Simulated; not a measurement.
# P: one candidate structure, part 2 of 3

Where does P go from the start given, random cell without symmetry?

DFT PBE, scalar-relativistic, plane waves, PAW. Earlier steps stand in the parts before.

**3. Rough relaxation on the coarse mesh**

The input, input.yaml:

```yaml
crystal:
  lattice:
    - [2.472789122, -4.7396873042, 0.0]
    - [2.472789122, 4.7396873042, 0.0]
    - [-1.5244228325, 0.0, 4.3171714931]
  atoms:
    - { symbol: P, position: [0.8831712515, 0.689212574, 0.8093885856] }
    - { symbol: P, position: [0.310787426, 0.1168287485, 0.1906114144] }
    - { symbol: P, position: [0.1149904253, 0.3118426984, 0.4738938265] }
    - { symbol: P, position: [0.6881573016, 0.8850095747, 0.5261061735] }
    - { symbol: P, position: [0.4677615076, 0.5322384924, 0.0] }
basis:
  ecutwfc: 420
kpoints:
  mp_grid: { grid: [4, 4, 4] }
hamiltonian:
  xc: pbe
scf:
  occupations: { method: gaussian, width: 0.1 }
  lower_state_search: "off"
output:
  forces: true
  stress: true
  eigenvalues: true
relax:
  adjacent_minimum: "off"
  f_tol: 0.04
  max_steps: 70
  cell: { stress_tol: 0.4 }
```

Log:

```text
Warning: RAYON_NUM_THREADS=1 ignored (pool sized by the plan → 1); use --threads N
Engine: dft, x86_64-unknown-linux-gnu
Pseudopotentials: kind: paw
Pseudopotential: P, paw, valence charge 5, recommended cutoff 420 eV (normal), P.paw
Functional definition: PBE
  parameter kappa = 0.804
  parameter beta = 0.06672455060314922
  exchange = pbe_x(kappa = kappa, mu = beta*pi^2/3)
  correlation = pbe_c(beta = beta)
Crystal: 5 atoms, lattice volume = 101.197 Å³
Basis set: ecut = 420 eV, 1971 PW (Γ), exchange–correlation on 72×72×64 points (8 copies of the dense FFT grid, shifted against one another)
Bands: 18, of which v1, the nominal top of the filled ones, is band 13 counted from 1 (12 counted from 0)
Symmetry: 2 space group operations
Space group: C2 (ITA 5), of the structure as read, at distance tolerance 4.7e-5 Å
k-points: 24 of 64 (time reversal used)
Non-local potential: P, projectors of the file, l = 0: 2, l = 1: 2, l = 2: 2
PAW form: soft (Blöchl's): semilocal exchange-correlation on the pseudo side does not see the compensation charge
PAW one-centre angular grid: P, 110 points (default); XC on 64 Gauss nodes
Initial density: superposition of atomic densities (neutral atoms: chi_scale 0, normalization atom), corrected by the library's trained network
Initial wavefunctions: pseudopotential atomic-orbital guess
Functional: x = pbe(κ = 0.804, μ = 0.2195149727645171), c = pbe(β = 0.06672455060314922)
SCF iter   1: F=—  HF=-3777.432242 eV  |F-HF|=—  |Δ(HF+E_count)|=         —  Δρ=3.29e-3  dr2=1.01e-2  ethr=1.77e-3  ⟨swp⟩=8.6  Hψ=3133  notcnv=0
preconditioner: auto → Kerker (q_TF=auto, 2.161 Å⁻¹)  [metal: Δε(μ)=0.048 eV  Ē_g=8.792 eV  σ=0.100 eV  W_gap=0.26  n_scr=16 (ndim 8)  ℏωp=18.5 eV  f_vac=0.000  D(μ)=0.95/eV (n_scr^D=0)]
SCF iter   2: F=—  HF=-3777.431432 eV  |F-HF|=—  |Δ(HF+E_count)|=   8.10e-4  Δρ=1.86e-3  dr2=3.61e-3  ethr=4.04e-5  ⟨swp⟩=2.1  Hψ=812  notcnv=0
SCF iter   3: F=—  HF=-3777.431151 eV  |F-HF|=—  |Δ(HF+E_count)|=   2.81e-4  Δρ=3.35e-4  dr2=1.68e-4  ethr=1.44e-5  ⟨swp⟩=2.4  Hψ=665  notcnv=0
SCF iter   4: F=—  HF=-3777.431156 eV  |F-HF|=—  |Δ(HF+E_count)|=   5.53e-6  Δρ=1.59e-4  dr2=3.89e-5  ethr=6.72e-7  ⟨swp⟩=2.8  Hψ=642  notcnv=0
SCF iter   5: F=—  HF=-3777.431174 eV  |F-HF|=—  |Δ(HF+E_count)|=   1.80e-5  Δρ=4.15e-5  dr2=3.60e-6  ethr=1.56e-7  ⟨swp⟩=2.7  Hψ=706  notcnv=0
SCF iter   6: F=—  HF=-3777.431176 eV  |F-HF|=—  |Δ(HF+E_count)|=   2.03e-6  Δρ=1.86e-5  dr2=6.52e-7  ethr=1.44e-8  ⟨swp⟩=2.2  Hψ=619  notcnv=0
SCF iter   7: F=-3777.431177 eV  HF=-3777.431177 eV  |F-HF|=1.90e-8  |Δ(HF+E_count)|=   3.11e-7  Δρ=3.69e-6  dr2=2.41e-8  ethr=4.00e-10  ⟨swp⟩=9.3  Hψ=2675  notcnv=0
SCF 1 converged in 7 iterations: F = -3777.431177 eV  dr2 = 2.41e-8
relax step   1: F+E_penalty+E_count = -3777.43117672 eV  Δ(F+E_penalty+E_count) = +0.000e0 eV  max|allowed force component| = 1.969e-1 eV/Å  Δτ_max = 0.0000 Å  P = -0.180 GPa  Ω = 101.197 Å³  (7 SCF iters, dr2 threshold 1.00e-7 eV, accepted)
Crystal: 5 atoms, lattice volume = 101.306 Å³
Initial density: handed on by an earlier stage of this run
Initial wavefunctions: those handed on with the density
iter 1 solved again at ethr=7.86e-7 eV; its pass at ethr=3.10e-3 eV (dr2=1.97e-4 eV) is discarded
SCF iter   1: F=—  HF=-3777.433320 eV  |F-HF|=—  |Δ(HF+E_count)|=         —  Δρ=4.19e-4  dr2=2.18e-4  ethr=7.86e-7  ⟨swp⟩=3.5  Hψ=3253  notcnv=0
preconditioner: auto → Kerker (q_TF=auto, 2.161 Å⁻¹)  [metal: Δε(μ)=0.062 eV  Ē_g=8.797 eV  σ=0.100 eV  W_gap=0.34  n_scr=16 (ndim 8)  ℏωp=18.4 eV  f_vac=0.000  D(μ)=0.97/eV (n_scr^D=0)]
SCF iter   2: F=—  HF=-3777.433286 eV  |F-HF|=—  |Δ(HF+E_count)|=   3.40e-5  Δρ=2.31e-4  dr2=6.10e-5  ethr=7.86e-7  ⟨swp⟩=1.1  Hψ=456  notcnv=0
SCF iter   3: F=—  HF=-3777.433277 eV  |F-HF|=—  |Δ(HF+E_count)|=   8.84e-6  Δρ=3.30e-5  dr2=1.09e-6  ethr=2.44e-7  ⟨swp⟩=2.2  Hψ=672  notcnv=0
SCF iter   4: F=-3777.433277 eV  HF=-3777.433277 eV  |F-HF|=1.07e-8  |Δ(HF+E_count)|=   6.23e-8  Δρ=9.16e-6  dr2=1.13e-7  ethr=2.00e-9  ⟨swp⟩=8.6  Hψ=2457  notcnv=0
SCF 2 converged in 4 iterations: F = -3777.433277 eV  dr2 = 1.13e-7
relax step   2: F+E_penalty+E_count = -3777.43327697 eV  Δ(F+E_penalty+E_count) = -2.100e-3 eV  max|allowed force component| = 1.080e-1 eV/Å  Δτ_max = 0.0075 Å  P = -0.061 GPa  Ω = 101.306 Å³  energy of the carried Pulay correction = -1.343e-5 eV  (4 SCF iters, dr2 threshold 5.00e-7 eV, accepted)
Crystal: 5 atoms, lattice volume = 101.671 Å³
Basis set: ecut = 420 eV, 1979 PW (Γ), exchange–correlation on 72×72×64 points (8 copies of the dense FFT grid, shifted against one another)
iter 1 solved again at ethr=1.63e-6 eV; its pass at ethr=3.10e-3 eV (dr2=4.07e-4 eV) is discarded
SCF iter   1: F=—  HF=-3777.434357 eV  |F-HF|=—  |Δ(HF+E_count)|=         —  Δρ=6.25e-4  dr2=5.10e-4  ethr=1.63e-6  ⟨swp⟩=3.1  Hψ=3233  notcnv=0
preconditioner: auto → Kerker (q_TF=auto, 2.159 Å⁻¹)  [metal: Δε(μ)=0.091 eV  Ē_g=8.797 eV  σ=0.100 eV  W_gap=0.48  n_scr=16 (ndim 8)  ℏωp=18.4 eV  f_vac=0.000  D(μ)=0.92/eV (n_scr^D=0)]
SCF iter   2: F=—  HF=-3777.434263 eV  |F-HF|=—  |Δ(HF+E_count)|=   9.39e-5  Δρ=3.35e-4  dr2=1.22e-4  ethr=1.63e-6  ⟨swp⟩=2.0  Hψ=620  notcnv=0
SCF iter   3: F=—  HF=-3777.434241 eV  |F-HF|=—  |Δ(HF+E_count)|=   2.16e-5  Δρ=4.64e-5  dr2=1.80e-6  ethr=4.90e-7  ⟨swp⟩=2.7  Hψ=719  notcnv=0
SCF iter   4: F=-3777.434241 eV  HF=-3777.434241 eV  |F-HF|=3.00e-8  |Δ(HF+E_count)|=   2.48e-7  Δρ=1.00e-5  dr2=1.24e-7  ethr=2.00e-9  ⟨swp⟩=9.6  Hψ=2598  notcnv=0
SCF 3 converged in 4 iterations: F = -3777.434241 eV  dr2 = 1.24e-7
relax step   3: F+E_penalty+E_count = -3777.43424137 eV  Δ(F+E_penalty+E_count) = -9.644e-4 eV  max|allowed force component| = 1.541e-2 eV/Å  Δτ_max = 0.0090 Å  P = +0.065 GPa  Ω = 101.671 Å³  energy of the carried Pulay correction = -5.797e-5 eV  (4 SCF iters, dr2 threshold 5.00e-7 eV, accepted)
Initial wavefunctions: pseudopotential atomic-orbital guess (no wavefunctions were taken with the density)
iter 1 solved again at ethr=1.32e-6 eV; its pass at ethr=3.10e-3 eV (dr2=3.31e-4 eV) is discarded
SCF iter   1: F=—  HF=-3777.434300 eV  |F-HF|=—  |Δ(HF+E_count)|=         —  Δρ=1.14e-5  dr2=1.35e-7  ethr=1.32e-6  ⟨swp⟩=3.2  Hψ=4313  notcnv=0
eigensolver tolerance schedule: the retry pair's looser diagonalisation over-reported the residual by 2457.58 of it (diagonalisation noise at an unbounded share of the residual, at the tolerance the schedule requests for it); recorded, not acted on — ethr = c·dr2/N_el stays at c = 1.0e-1
preconditioner: auto → Kerker (q_TF=auto, 2.159 Å⁻¹)  [metal: Δε(μ)=0.090 eV  Ē_g=8.796 eV  σ=0.100 eV  W_gap=0.48  n_scr=16 (ndim 8)  ℏωp=18.4 eV  f_vac=0.000  D(μ)=0.92/eV (n_scr^D=0)]
SCF iter   2: F=—  HF=-3777.434303 eV  |F-HF|=—  |Δ(HF+E_count)|=   2.23e-6  Δρ=7.09e-6  dr2=5.83e-8  ethr=5.38e-10  ⟨swp⟩=4.2  Hψ=1063  notcnv=0
SCF iter   3: F=—  HF=-3777.434303 eV  |F-HF|=—  |Δ(HF+E_count)|=   5.22e-8  Δρ=1.67e-6  dr2=3.70e-9  ethr=2.33e-10  ⟨swp⟩=2.3  Hψ=644  notcnv=0
SCF iter   4: F=-3777.434303 eV  HF=-3777.434303 eV  |F-HF|=4.74e-10  |Δ(HF+E_count)|=   1.48e-9  Δρ=7.66e-7  dr2=5.57e-10  ethr=1.28e-11  ⟨swp⟩=8.6  Hψ=2232  notcnv=0
SCF 4 converged in 4 iterations: F = -3777.434303 eV  dr2 = 5.57e-10
relax step   4: F+E_penalty+E_count = -3777.43430274 eV  Δ(F+E_penalty+E_count) = -6.137e-5 eV  max|allowed force component| = 1.543e-2 eV/Å  Δτ_max = 0.0000 Å  P = +0.067 GPa  Ω = 101.671 Å³  stress off target by 2.06e-1 GPa  SCF on the basis re-selected at this cell (its energy is not comparable with the rows above)  (4 SCF iters)
basis re-selected at this cell: Δ(F+E_penalty+E_count) = -6.137e-5 eV, ΔP = +0.002 GPa vs the last step (what re-selecting the basis moved, of the pressure what is left beyond the Pulay correction that the steps carried, after the strain that the cell walked since its last selection, with what the two solves' SCF thresholds leave and, on support functions, any second-order correction that the steps lacked; it is no measure of the basis error at this ecutwfc). This SCF's stress stands 2.06e-1 GPa from its target on what of the cell is left free (relax.cell.stress_tol is 4.00e-1 GPa) and its largest allowed force component is 1.54e-2 eV/Å (relax.f_tol is 4.00e-2 eV/Å): within both
SCF converged after 4 iterations
Free energy (F): -3777.434303 eV
Harris-Foulkes:  -3777.434303 eV  (|F-HF|=4.74e-10)
Internal energy: -3777.429717 eV  (E = F + TS)
E sigma→0 (E₀):  -3777.432010 eV
Entropy (-TS):   -0.004586 eV (-0.917 meV/atom)
Fermi energy:    6.525413 eV
--- Per-component energies (eV) ---
  E_band       = 5.101378
  E_kinetic    = 347.899293
  E_local      = -404.169191  (includes V_loc(G=0)·N_el)
  E_nonlocal   = 169.079522
  E_hartree    = 115.466402
  E_xc         = -305.341101
  E_vxc        = -301.120736  (∫ρ·V_xc dr)
  E_paw        = -2846.475683  (= ΣΔE_a)
  E_vpaw       = -37.520228  (= ΣTr[D̂ρ^β])
  E_aug_tail   = 0.000016  (compensation charges beyond the density's cutoff)
  E_ewald      = -853.888975
  E_smearing   = -0.004586  (= −TS)
  E_closure    = 0.000000  (closes the sum)
  Σ components = -3777.434303   (vs F -3777.434303, Δ=0.00e0)
--- Forces (eV/Å), atoms counted from 1 ---
  atom   1  P     -0.00919336     0.00276091     0.00731507
  atom   2  P      0.00919336     0.00276091    -0.00731507
  atom   3  P      0.01542945    -0.00406721    -0.00013763
  atom   4  P     -0.01542945    -0.00406721     0.00013763
  atom   5  P      0.00000000     0.00261022     0.00000000
  max |Σ_I F_I| component: 2.38e-6 eV/Å
--- Stress (GPa, compression-positive) ---
        0.205652       0.000000      -0.006533
        0.000000       0.041644       0.000000
       -0.006532       0.000000      -0.047034
  P = ⅓ Tr σ = 0.0668 GPa (0.668 kbar)
--- Band table (eV; the first three rows and the last of 24) ---
  k-point 0: bands = ["-8.7387", "-4.2832", "-3.8037", "-2.8905", "-1.0730", "0.5819", "1.3996", "1.6389", "2.1838", "2.6989", "4.1417", "5.9295", "6.1026", "7.8392", "8.9093", "9.0575", "9.5595", "10.4012"]
  k-point 1: bands = ["-8.3331", "-5.5037", "-3.5963", "-2.9957", "-1.0320", "1.2000", "1.2966", "1.7917", "2.9067", "2.9880", "3.8545", "5.4996", "6.2630", "7.5098", "7.8715", "9.3615", "10.2500", "10.9107"]
  k-point 2: bands = ["-7.2364", "-7.0956", "-3.8325", "-2.8021", "-0.7863", "0.9347", "1.7611", "1.8442", "2.8074", "3.8329", "4.0778", "4.6398", "6.2628", "7.9415", "8.2074", "9.7703", "9.8375", "10.1760"]
  k-point 23: bands = ["-7.0825", "-6.8827", "-4.1708", "-3.4139", "-1.0104", "0.2401", "1.6207", "1.6423", "3.8725", "4.6023", "5.4003", "5.7573", "6.9793", "8.3567", "8.7927", "9.5864", "9.5991", "9.8994"]
--- Relaxed structure (3 steps of the walk, 3 accepted, 1 SCFs on fresh bases) ---
  F+E_penalty+E_count = -3777.43430274 eV   max|allowed force component| = 1.543e-2 eV/Å   (the final SCF, on the basis selected at the relaxed cell)
  cell:  # Å, volume = 101.6712 Å³
    - [2.470866815670426, -4.763958636427756, 0.00016025243676142097]
    - [2.470866815670426, 4.763958636427756, 0.00016025243676142097]
    - [-1.5229579906825874, 0.0, 4.318577265014177]
  atoms:
    - { symbol: P, position: [0.882894226569763, 0.6902311713986222, 0.8090614856665316] }
    - { symbol: P, position: [0.30976882860137755, 0.11710577343023686, 0.19093851433346862] }
    - { symbol: P, position: [0.11244982274402011, 0.3082105890251, 0.4717929930287135] }
    - { symbol: P, position: [0.6917894109749001, 0.88755017725598, 0.5282070069712865] }
    - { symbol: P, position: [0.4679656231099393, 0.5320343768900608, 0.0] }
```

Run time: 15 s. Hardware: 1 thread of an x86-64 CPU, shared host; peak memory 0.39 GiB.

Step by step:

```
step  energy from step 1 (eV/cell)  largest force component (eV/Å)  pressure (GPa)  volume (Å³)
   1                        0.0000                          0.1969           -0.18       101.20
   2                       -0.0021                          0.1080           -0.06       101.31
   3                       -0.0031                          0.0154            0.06       101.67
   4                       -0.0031                          0.0154            0.07       101.67
```

Step 1 is the start. Step 4 repeats the geometry before it on a plane-wave basis chosen anew for that cell, so its energy need not be comparable with the rows above.

Lengths and angles in the start's conventional setting:

|  | before | after | change |
| --- | --- | --- | --- |
| a (Å) | 4.946 | 4.942 | -0.1 % |
| b (Å) | 9.479 | 9.528 | +0.5 % |
| c (Å) | 4.578 | 4.579 | 0.0 % |
| β (°) | 109.45 | 109.42 | 0.0 % |
| volume (Å³/atom) | 20.24 | 20.33 | +0.5 % |
| shortest distance (Å) | 2.202 | 2.178 | -1.1 % |
| space group (0.01 Å) | C2 | C2 | same |

Forces and stress were held to the start's 2 operations: a distortion of lower symmetry was not tested.

[end of part 2 of 3]
